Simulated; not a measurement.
# Eu2Ru: what a guessed cell relaxes into, part 2 of 2

Where does this trial cell of Eu2Ru go when cell and atoms are let free?

DFT PBE, scalar-relativistic, plane waves, PAW. Earlier steps stand in the parts before.

**4. Full relaxation**

The end of the coarse run is made exact in the group found at a tolerance of 0.06 Å and reduced to its primitive cell.

input.yaml

```yaml
crystal:
  lattice:
    - [0.0, 3.4120217185, 3.4120217185]
    - [3.4120217185, 0.0, 3.4120217185]
    - [3.4120217185, 3.4120217185, 0.0]
  atoms:
    - { symbol: Eu, position: [0.25, 0.25, 0.25], spin: 7.52 }
    - { symbol: Eu, position: [0.5, 0.5, 0.5], spin: 7.52 }
    - { symbol: Ru, position: [0.0, 0.0, 0.0], spin: -0.85 }
basis:
  ecutwfc: 420
kpoints:
  mp_grid: { grid: [12, 12, 12] }
hamiltonian:
  xc: pbe
scf:
  occupations: { method: gaussian, width: 0.1 }
output:
  forces: true
  stress: true
  eigenvalues: true
  populations: true
magnetization:
  spin_polarized: true
relax:
  adjacent_minimum: "off"
  f_tol: 0.01
  max_steps: 80
  cell: { stress_tol: 0.05 }
```

Run with:

```bash
dft run input.yaml --threads 1 --pin off --max-ram 2560MiB --backend cpu --events-out ev --progress --plain --runs-dir out
```

The log of the run:

```text
Warning: where an SCF of this run starts from atoms to list the orders of its open shells, Eu (sites 0, 1, from 0) starts with 6.32 μB on its 4f shell and 0.68 μB on its 5d shell, in the place of the 7.52 μB that the deck gives it: its open shells can hold no more by Hund's first rule. To start from spheres of the given moment, type scf.initial_density.shell_occupations: []
Warning: RAYON_NUM_THREADS=1 ignored (pool sized by the plan → 1); use --threads N
Eu: projections on atomic orbitals take those of the free atom [Kr 4d10] 4f7 5s2 5p6 5d0 6s2, of charge +0.00 (hamiltonian.pseudopotentials.projection_atoms); the dataset's partial waves leave at most 1.0e-3 of an orbital's norm unspanned inside its sphere
Engine: dft, x86_64-unknown-linux-gnu
Pseudopotentials: kind: paw
Pseudopotential: Eu, paw, valence charge 17, recommended cutoff 420 eV (normal), Eu.paw
Pseudopotential: Ru, paw, valence charge 16, recommended cutoff 420 eV (normal), Ru.paw
Functional definition: PBE
  parameter kappa = 0.804
  parameter beta = 0.06672455060314922
  exchange = pbe_x(kappa = kappa, mu = beta*pi^2/3)
  correlation = pbe_c(beta = beta)
Crystal: 3 atoms, lattice volume = 79.445 Å³
Basis set: ecut = 420 eV, 1471 PW (Γ), exchange–correlation on 72×72×72 points (8 copies of the dense FFT grid, shifted against one another)
Bands: 40, of which v1, the nominal top of the filled ones, is band 25 counted from 1 (24 counted from 0)
Symmetry: 24 space group operations
Space group: F-43m (ITA 216), of the structure as read, at distance tolerance 4.3e-5 Å
Magnetic group: BNS 216.74 (UNI 1576), of the structure as read, at distance tolerance 4.3e-5 Å
k-points: 72 of 1728 (time reversal used)
Non-local potential: Eu, projectors of the file, l = 0: 3, l = 1: 2, l = 2: 2, l = 3: 3
Non-local potential: Ru, projectors of the file, l = 0: 3, l = 1: 2, l = 2: 2, l = 3: 1
PAW form: soft (Blöchl's): semilocal exchange-correlation on the pseudo side does not see the compensation charge
PAW one-centre angular grid: Eu, 590 points (default); XC on 64 Gauss nodes
PAW one-centre angular grid: Ru, 590 points (default); XC on 64 Gauss nodes
Initial density: superposition of atomic densities (chi_scale 0.1, normalization cell)
Starting moments: Σ|m| = 15.89 μB on 3 of 3 sites
Initial wavefunctions: pseudopotential atomic-orbital guess
Functional: x = pbe(κ = 0.804, μ = 0.2195149727645171), c = pbe(β = 0.06672455060314922)
SCF iter   1: F=—  HF=-23409.065798 eV  |F-HF|=—  |Δ(HF+E_count)|=         —  Δρ=3.45e-2 (↑3.45e-2 ↓3.00e-2)  dr2=2.83e0  dr2_m=3.20e-1  M=13.415 μB ∫|m|=14.912 μB  β_m=0.30  ethr=3.10e-3  ⟨swp⟩=5.9  Hψ=19741  notcnv=0
Mixer restart at iter 1: flushing history
preconditioner: auto → Kerker (q_TF=auto, 2.526 Å⁻¹)  [metal: Δε(μ)=0.010 eV  Ē_g=10.164 eV  σ=0.100 eV  W_gap=0.05  n_scr=14 (ndim 8)  ℏωp=25.7 eV  f_vac=0.000  D(μ)=10.11/eV (n_scr^D=168)]
spin=Collinear: Kerker preconditioning applied to the charge; magnetization (m = ρ↑ − ρ↓) channel mixes plain (no charge-response kernel on spin).
SCF iter   2: F=—  HF=-23408.844161 eV  |F-HF|=—  |Δ(HF+E_count)|=   2.22e-1  Δρ=2.20e-2 (↑2.20e-2 ↓1.82e-2)  dr2=8.19e-1  dr2_m=1.66e-1  M=13.473 μB ∫|m|=14.962 μB  β_m=0.48  ethr=3.10e-3  ⟨swp⟩=2.0  Hψ=8763  notcnv=0  defer=336
SCF iter   3: F=—  HF=-23409.102217 eV  |F-HF|=—  |Δ(HF+E_count)|=   2.58e-1  Δρ=1.23e-2 (↑1.23e-2 ↓7.06e-3)  dr2=2.25e-1  dr2_m=4.25e-2  M=13.660 μB ∫|m|=15.117 μB  β_m=0.74  ethr=1.64e-3  ⟨swp⟩=2.9  Hψ=10055  notcnv=0  defer=336
SCF iter   4: F=—  HF=-23409.356001 eV  |F-HF|=—  |Δ(HF+E_count)|=         —  Δρ=6.24e-3 (↑6.24e-3 ↓2.92e-3)  dr2=7.44e-2  dr2_m=7.55e-3  M=13.789 μB ∫|m|=15.227 μB  β_m=0.74  ethr=4.50e-4  ⟨swp⟩=3.0  Hψ=12036  notcnv=0  defer=325
Mixer restart at iter 4: flushing history
SCF iter   5: F=—  HF=-23409.412885 eV  |F-HF|=—  |Δ(HF+E_count)|=   5.69e-2  Δρ=7.55e-3 (↑7.55e-3 ↓1.99e-3)  dr2=6.87e-2  dr2_m=9.89e-3  M=13.860 μB ∫|m|=15.329 μB  β_m=0.87  ethr=1.49e-4  ⟨swp⟩=2.0  Hψ=8734  notcnv=0  defer=315
SCF iter   6: F=—  HF=-23409.466693 eV  |F-HF|=—  |Δ(HF+E_count)|=   5.38e-2  Δρ=3.00e-3 (↑3.00e-3 ↓1.43e-3)  dr2=2.09e-2  dr2_m=1.21e-3  M=13.889 μB ∫|m|=15.368 μB  β_m=0.62  ethr=1.37e-4  ⟨swp⟩=2.5  Hψ=10876  notcnv=0  defer=317
SCF iter   7: F=—  HF=-23409.488677 eV  |F-HF|=—  |Δ(HF+E_count)|=   2.20e-2  Δρ=1.29e-3 (↑1.29e-3 ↓8.18e-4)  dr2=7.29e-3  dr2_m=1.51e-4  M=13.929 μB ∫|m|=15.452 μB  β_m=0.97  ethr=4.18e-5  ⟨swp⟩=2.0  Hψ=11256  notcnv=0  defer=317
SCF iter   8: F=—  HF=-23409.490119 eV  |F-HF|=—  |Δ(HF+E_count)|=   1.44e-3  Δρ=1.48e-3 (↑1.48e-3 ↓4.29e-4)  dr2=3.09e-3  dr2_m=3.52e-4  M=13.937 μB ∫|m|=15.462 μB  β_m=0.77  ethr=1.46e-5  ⟨swp⟩=2.0  Hψ=9785  notcnv=0  defer=317
SCF iter   9: F=—  HF=-23409.489771 eV  |F-HF|=—  |Δ(HF+E_count)|=   3.48e-4  Δρ=6.07e-4 (↑6.07e-4 ↓2.41e-4)  dr2=6.90e-4  dr2_m=5.42e-5  M=13.940 μB ∫|m|=15.465 μB  β_m=0.88  ethr=6.18e-6  ⟨swp⟩=2.0  Hψ=10517  notcnv=0  defer=314
SCF iter  10: F=—  HF=-23409.490052 eV  |F-HF|=—  |Δ(HF+E_count)|=   2.81e-4  Δρ=2.67e-4 (↑2.67e-4 ↓1.99e-4)  dr2=1.35e-4  dr2_m=1.11e-5  M=13.944 μB ∫|m|=15.465 μB  β_m=0.92  ethr=1.38e-6  ⟨swp⟩=2.0  Hψ=9129  notcnv=0  defer=314
SCF iter  11: F=—  HF=-23409.490146 eV  |F-HF|=—  |Δ(HF+E_count)|=   9.38e-5  Δρ=1.96e-4 (↑1.96e-4 ↓6.25e-5)  dr2=4.53e-5  dr2_m=6.13e-6  M=13.942 μB ∫|m|=15.460 μB  β_m=0.96  ethr=2.71e-7  ⟨swp⟩=2.5  Hψ=9265  notcnv=0  defer=311
SCF iter  12: F=—  HF=-23409.487364 eV  |F-HF|=—  |Δ(HF+E_count)|=   2.78e-3  Δρ=1.28e-4 (↑1.28e-4 ↓4.38e-5)  dr2=3.32e-5  dr2_m=2.05e-6  M=13.942 μB ∫|m|=15.460 μB  β_m=0.98  ethr=9.06e-8  ⟨swp⟩=2.0  Hψ=8806  notcnv=0  defer=311
SCF iter  13: F=—  HF=-23409.487377 eV  |F-HF|=—  |Δ(HF+E_count)|=   1.24e-5  Δρ=2.87e-5 (↑2.87e-5 ↓1.99e-5)  dr2=2.91e-6  dr2_m=6.02e-8  M=13.941 μB ∫|m|=15.459 μB  β_m=0.99  ethr=6.65e-8  ⟨swp⟩=2.1  Hψ=8603  notcnv=0  defer=311
SCF iter  14: F=—  HF=-23409.487377 eV  |F-HF|=—  |Δ(HF+E_count)|=   8.86e-7  Δρ=1.91e-5 (↑1.91e-5 ↓6.51e-6)  dr2=7.87e-7  dr2_m=4.34e-8  M=13.941 μB ∫|m|=15.459 μB  β_m=0.84  ethr=5.82e-9  ⟨swp⟩=2.1  Hψ=7945  notcnv=0  defer=311
SCF iter  15: F=—  HF=-23409.487377 eV  |F-HF|=—  |Δ(HF+E_count)|=   1.59e-8  Δρ=7.23e-6 (↑7.23e-6 ↓3.72e-6)  dr2=1.41e-7  dr2_m=4.42e-9  M=13.941 μB ∫|m|=15.460 μB  β_m=0.92  ethr=1.57e-9  ⟨swp⟩=2.1  Hψ=8059  notcnv=0  defer=311
SCF iter  16: F=—  HF=-23409.487378 eV  |F-HF|=—  |Δ(HF+E_count)|=   7.94e-8  Δρ=5.42e-6 (↑5.42e-6 ↓8.48e-7)  dr2=3.07e-8  dr2_m=4.46e-9  M=13.941 μB ∫|m|=15.460 μB  β_m=0.96  ethr=2.81e-10  ⟨swp⟩=2.5  Hψ=9056  notcnv=0  defer=311
SCF iter  17: F=—  HF=-23409.487378 eV  |F-HF|=—  |Δ(HF+E_count)|=   2.56e-8  Δρ=1.09e-5 (↑1.09e-5 ↓1.03e-6)  dr2=1.28e-7  dr2_m=2.03e-8  M=13.941 μB ∫|m|=15.460 μB  β_m=0.98  ethr=6.14e-11  ⟨swp⟩=2.0  Hψ=8857  notcnv=0  defer=311
SCF iter  18: F=-23409.487378 eV  HF=-23409.487378 eV  |F-HF|=5.14e-9  |Δ(HF+E_count)|=   6.69e-9  Δρ=2.10e-6 (↑2.10e-6 ↓2.25e-7)  dr2=4.91e-9  dr2_m=7.48e-10  M=13.941 μB ∫|m|=15.460 μB  ethr=6.14e-11  ⟨swp⟩=8.9  Hψ=20356  notcnv=0
SCF 1 converged in 18 iterations: F = -23409.487378 eV  dr2 = 4.91e-9
relax step   1: F+E_penalty+E_count = -23409.48737756 eV  Δ(F+E_penalty+E_count) = +0.000e0 eV  max|allowed force component| = 2.113e-16 eV/Å  Δτ_max = 0.0000 Å  P = -0.017 GPa  Ω = 79.445 Å³  (18 SCF iters, dr2 threshold 1.00e-7 eV, accepted)
Initial density: handed on by an earlier stage of this run
Starting moments: Σ|m| = 15.89 μB on 3 of 3 sites; this step starts from the density that it was given
Initial wavefunctions: pseudopotential atomic-orbital guess (no wavefunctions were taken with the density)
iter 1 solved again at ethr=6.20e-8 eV; its pass at ethr=3.10e-3 eV (dr2=3.10e-5 eV) is discarded
SCF iter   1: F=—  HF=-23409.487377 eV  |F-HF|=—  |Δ(HF+E_count)|=         —  Δρ=3.25e-7 (↑3.20e-7 ↓3.25e-7)  dr2=2.28e-10  dr2_m=4.00e-11  M=13.941 μB ∫|m|=15.460 μB  β_m=0.65  ethr=6.20e-8  ⟨swp⟩=4.3  Hψ=40858  notcnv=0
eigensolver tolerance schedule: the retry pair's looser diagonalisation over-reported the residual by 135625.06 of it (diagonalisation noise at an unbounded share of the residual, at the tolerance the schedule requests for it); recorded, not acted on — ethr = c·dr2/N_el stays at c = 1.0e-1
preconditioner: auto → Kerker (q_TF=auto, 2.526 Å⁻¹)  [metal: Δε(μ)=0.009 eV  Ē_g=10.040 eV  σ=0.100 eV  W_gap=0.05  n_scr=14 (ndim 8)  ℏωp=25.7 eV  f_vac=0.011  D(μ)=5.34/eV (n_scr^D=58)]
spin=Collinear: Kerker preconditioning applied to the charge; magnetization (m = ρ↑ − ρ↓) channel mixes plain (no charge-response kernel on spin).
SCF iter   2: F=—  HF=-23409.487378 eV  |F-HF|=—  |Δ(HF+E_count)|=   5.01e-7  Δρ=2.21e-7 (↑2.21e-7 ↓1.73e-7)  dr2=3.48e-11  dr2_m=2.06e-11  M=13.941 μB ∫|m|=15.460 μB  β_m=0.39  ethr=1.00e-12  ⟨swp⟩=4.0  Hψ=14779  notcnv=0
SCF iter   3: F=—  HF=-23409.487378 eV  |F-HF|=—  |Δ(HF+E_count)|=  3.64e-12  Δρ=1.49e-7 (↑1.49e-7 ↓1.19e-7)  dr2=3.16e-11  dr2_m=8.41e-12  M=13.941 μB ∫|m|=15.460 μB  β_m=0.69  ethr=1.00e-12  ⟨swp⟩=1.0  Hψ=5760  notcnv=0
SCF iter   4: F=—  HF=-23409.487378 eV  |F-HF|=—  |Δ(HF+E_count)|=  3.27e-11  Δρ=1.12e-7 (↑1.12e-7 ↓5.91e-8)  dr2=1.97e-11  dr2_m=3.02e-12  M=13.941 μB ∫|m|=15.460 μB  β_m=0.85  ethr=1.00e-12  ⟨swp⟩=1.0  Hψ=5760  notcnv=0
SCF iter   5: F=—  HF=-23409.487378 eV  |F-HF|=—  |Δ(HF+E_count)|=  2.91e-11  Δρ=7.92e-8 (↑7.92e-8 ↓3.07e-8)  dr2=6.66e-12  dr2_m=8.36e-13  M=13.941 μB ∫|m|=15.460 μB  β_m=0.90  ethr=1.00e-12  ⟨swp⟩=1.0  Hψ=5760  notcnv=0
SCF iter   6: F=—  HF=-23409.487378 eV  |F-HF|=—  |Δ(HF+E_count)|=  1.09e-11  Δρ=5.17e-8 (↑5.17e-8 ↓1.75e-8)  dr2=2.10e-12  dr2_m=5.69e-13  M=13.941 μB ∫|m|=15.460 μB  β_m=0.78  ethr=1.00e-12  ⟨swp⟩=1.0  Hψ=5760  notcnv=0
SCF iter   7: F=-23409.487378 eV  HF=-23409.487378 eV  |F-HF|=1.82e-11  |Δ(HF+E_count)|=  3.64e-12  Δρ=1.28e-7 (↑1.28e-7 ↓2.04e-8)  dr2=2.23e-11  dr2_m=2.63e-12  M=13.941 μB ∫|m|=15.460 μB  ethr=1.00e-12  ⟨swp⟩=4.7  Hψ=22773  notcnv=0
SCF 2 converged in 7 iterations: F = -23409.487378 eV  dr2 = 2.23e-11
relax step   2: F+E_penalty+E_count = -23409.48737757 eV  Δ(F+E_penalty+E_count) = -4.889e-9 eV  max|allowed force component| = 1.974e-16 eV/Å  Δτ_max = 0.0000 Å  P = -0.017 GPa  Ω = 79.445 Å³  stress off target by 1.72e-2 GPa  SCF on the basis re-selected at this cell (its energy is not comparable with the rows above)  (7 SCF iters)
basis re-selected at this cell: Δ(F+E_penalty+E_count) = -4.889e-9 eV, ΔP = +0.000 GPa vs the last step (what re-selecting the basis moved, of the pressure what is left beyond the Pulay correction that the steps carried, after the strain that the cell walked since its last selection, with what the two solves' SCF thresholds leave and, on support functions, any second-order correction that the steps lacked; it is no measure of the basis error at this ecutwfc). This SCF's stress stands 1.72e-2 GPa from its target on what of the cell is left free (relax.cell.stress_tol is 5.00e-2 GPa) and its largest allowed force component is 1.97e-16 eV/Å (relax.f_tol is 1.00e-2 eV/Å): within both
SCF converged after 7 iterations
Magnetization: 13.9411 μB (31.9705 up, 18.0295 down)
Absolute magnetization: 15.4597 μB (∫|ρ↑−ρ↓|, with the PAW one-centre terms)
Spin contamination: 0.3948 ħ² per cell (⟨S²⟩ above its minimum at these occupations)
Per-site moments (μB) at R_I (Å): [(6.817431564483923, 1.2188952131751603), (6.880177557584071, 1.2188952131751603), (-0.7378704760550947, 1.2188952131751603)]
Free energy (F): -23409.487378 eV
Harris-Foulkes:  -23409.487378 eV  (|F-HF|=1.82e-11)
Internal energy: -23409.460702 eV  (E = F + TS)
E sigma→0 (E₀):  -23409.474040 eV
Entropy (-TS):   -0.026675 eV (-8.892 meV/atom)
Fermi energy:    13.197112 eV
--- Per-component energies (eV) ---
  E_band       = -139.750589
  E_kinetic    = 1238.916663
  E_local      = -5717.438636  (includes V_loc(G=0)·N_el)
  E_nonlocal   = 1267.613167
  E_hartree    = 2187.389413
  E_xc         = -552.392897
  E_vxc        = -654.542939  (∫ρ·V_xc dr)
  E_paw        = -16224.430553  (= ΣΔE_a)
  E_vpaw       = -649.077558  (= ΣTr[D̂ρ^β])
  E_aug_tail   = -0.000178  (compensation charges beyond the density's cutoff)
  E_ewald      = -5609.117682
  E_smearing   = -0.026675  (= −TS)
  E_closure    = 0.000000  (closes the sum)
  Σ components = -23409.487378   (vs F -23409.487378, Δ=0.00e0)
--- Forces (eV/Å), atoms counted from 1 ---
  atom   1  Eu     0.00000000    -0.00000000    -0.00000000
  atom   2  Eu     0.00000000    -0.00000000     0.00000000
  atom   3  Ru    -0.00000000     0.00000000     0.00000000
  max |Σ_I F_I| component: 1.85e-16 eV/Å
--- Stress (GPa, compression-positive) ---
       -0.017155       0.000000       0.000000
       -0.000000      -0.017155      -0.000000
        0.000000      -0.000000      -0.017155
  P = ⅓ Tr σ = -0.0172 GPa (-0.172 kbar)
--- Band table (eV; the first three rows and the last of 144) ---
  k-point 0 ↑: bands = ["-57.7841", "-28.3704", "-27.8054", "-27.8054", "-27.8054", "-27.7617", "-7.4955", "-7.4955", "-7.4955", "-6.3508", "-6.3508", "-6.3508", "8.9384", "11.1574", "11.1574", "12.3727", "12.4530", "12.4530", "12.4530", "12.4961", "12.4961", "12.4961", "12.5893", "12.5893", "12.5893", "12.7908", "12.7908", "12.7908", "12.8519", "12.8950", "12.8950", "12.8950", "14.4100", "14.4100", "14.4100", "16.2544", "16.2544", "17.1044", "17.1044", "17.1044"]
  k-point 1 ↑: bands = ["-57.7841", "-28.3656", "-27.8138", "-27.8054", "-27.8054", "-27.7586", "-7.5063", "-7.5063", "-7.4970", "-6.3499", "-6.3382", "-6.3382", "9.0449", "11.1930", "11.1930", "12.3533", "12.3807", "12.4024", "12.4024", "12.4970", "12.5369", "12.5369", "12.5771", "12.6064", "12.6064", "12.7837", "12.7837", "12.7909", "12.8662", "12.8944", "12.9020", "12.9020", "14.3467", "14.3467", "14.4549", "16.2806", "16.2806", "16.8120", "17.0842", "17.0842"]
  k-point 2 ↑: bands = ["-57.7841", "-28.3518", "-27.8357", "-27.8054", "-27.8054", "-27.7518", "-7.5348", "-7.5348", "-7.5022", "-6.3459", "-6.3049", "-6.3049", "9.3518", "11.2978", "11.2978", "12.1755", "12.3387", "12.3387", "12.3584", "12.4995", "12.5446", "12.5523", "12.5523", "12.6675", "12.6675", "12.7709", "12.7709", "12.7931", "12.8927", "12.8937", "12.9182", "12.9182", "14.1981", "14.1981", "14.4863", "16.1951", "16.2202", "16.2202", "17.1447", "17.1447"]
  k-point 71 ↓: bands = ["-58.3211", "-28.3841", "-28.3797", "-28.3796", "-25.0768", "-24.8492", "-5.5003", "-5.4842", "-4.6275", "-4.4423", "-3.5296", "-3.5272", "11.5717", "11.5867", "11.6488", "12.1055", "12.4671", "12.4822", "13.5806", "15.0604", "15.1234", "15.9443", "16.5775", "16.6558", "16.8386", "16.9031", "17.1909", "17.2153", "17.2618", "17.4567", "17.5104", "17.5186", "17.5233", "17.5415", "17.6632", "17.9005", "17.9906", "18.0134", "18.1236", "19.8183"]
--- Relaxed structure (1 steps of the walk, 1 accepted, 1 SCFs on fresh bases) ---
  F+E_penalty+E_count = -23409.48737757 eV   max|allowed force component| = 1.974e-16 eV/Å   (the final SCF, on the basis selected at the relaxed cell)
  cell:  # Å, volume = 79.4448 Å³
    - [0.0, 3.4120217185, 3.4120217185]
    - [3.4120217185, 0.0, 3.4120217185]
    - [3.4120217185, 3.4120217185, 0.0]
  atoms:
    - { symbol: Eu, position: [0.25, 0.25, 0.25] }
    - { symbol: Eu, position: [0.5, 0.5, 0.5] }
    - { symbol: Ru, position: [0.0, 0.0, 0.0] }
--- Löwdin populations: 3 sites ---
  site symbol       q [e]    m [muB]
     0     Eu     17.1944     7.4092
     1     Eu     16.8032     7.4082
     2     Ru     15.9593    -0.8948
  spilling = 0.000861 (of n_electrons = 50.000000)
```

It took 4.2 min on 1 thread of Intel Xeon at 2.50GHz (Skylake/Cascade Lake), shared host; peak memory 0.64 GiB.

Relaxation path:

```
step  energy from step 1 (eV/cell)  largest force component (eV/Å)  pressure (GPa)  volume (Å³)
   1                        0.0000                          0.0000           -0.02        79.44
   2                        0.0000                          0.0000           -0.02        79.44
```

Step 1 is the start. Step 2 repeats the geometry before it on a plane-wave basis chosen anew for that cell, so its energy need not be comparable with the rows above.

Lengths and angles in the start's conventional setting:

|  | before | after | change |
| --- | --- | --- | --- |
| a (Å) | 6.824 | 6.824 | 0.0 % |
| b (Å) | 6.824 | 6.824 | 0.0 % |
| c (Å) | 6.824 | 6.824 | 0.0 % |
| volume (Å³/atom) | 26.48 | 26.48 | 0.0 % |
| shortest distance (Å) | 2.955 | 2.955 | 0.0 % |
| space group (0.01 Å) | F-43m | F-43m | same |

The run keeps the 24 symmetry operations of the start, so it could not have lowered the symmetry.

Per atom:

| atom | moment in the atom's sphere (μB) | Löwdin electrons |
| --- | --- | --- |
| Eu1 | 6.82 | 17.19 |
| Eu2 | 6.88 | 16.80 |
| Ru3 | -0.74 | 15.96 |

**5. Summary of results**

What follows sums up all 2 parts. Changes of volume or cell count from the first structure of part 1.

| quantity | value |
| --- | --- |
| symmetry at the end (tolerance 0.05 Å) | space group F-43m (No. 216) |
| conventional cell | a = 6.824 Å, b = 6.824 Å, c = 6.824 Å, α = 90.00°, β = 90.00°, γ = 90.00° |
| volume | 26.48 Å³/atom |
| energy over the elements | +0.72 eV/atom |
| gap on the mesh | none (metal) |
| total moment | 13.94 μB/cell |

The space group F-43m (No. 216) is kept, and the volume per atom grows by 15.3 % from the first guess. With a positive formation energy it can't be a ground state. No finished test with a distortion of lower symmetry is shown, so the end may be a saddle point. Spin-orbit coupling is left out for Eu. The open f shell has no Hubbard U here, which places its levels poorly. Other magnetic orders were not searched.
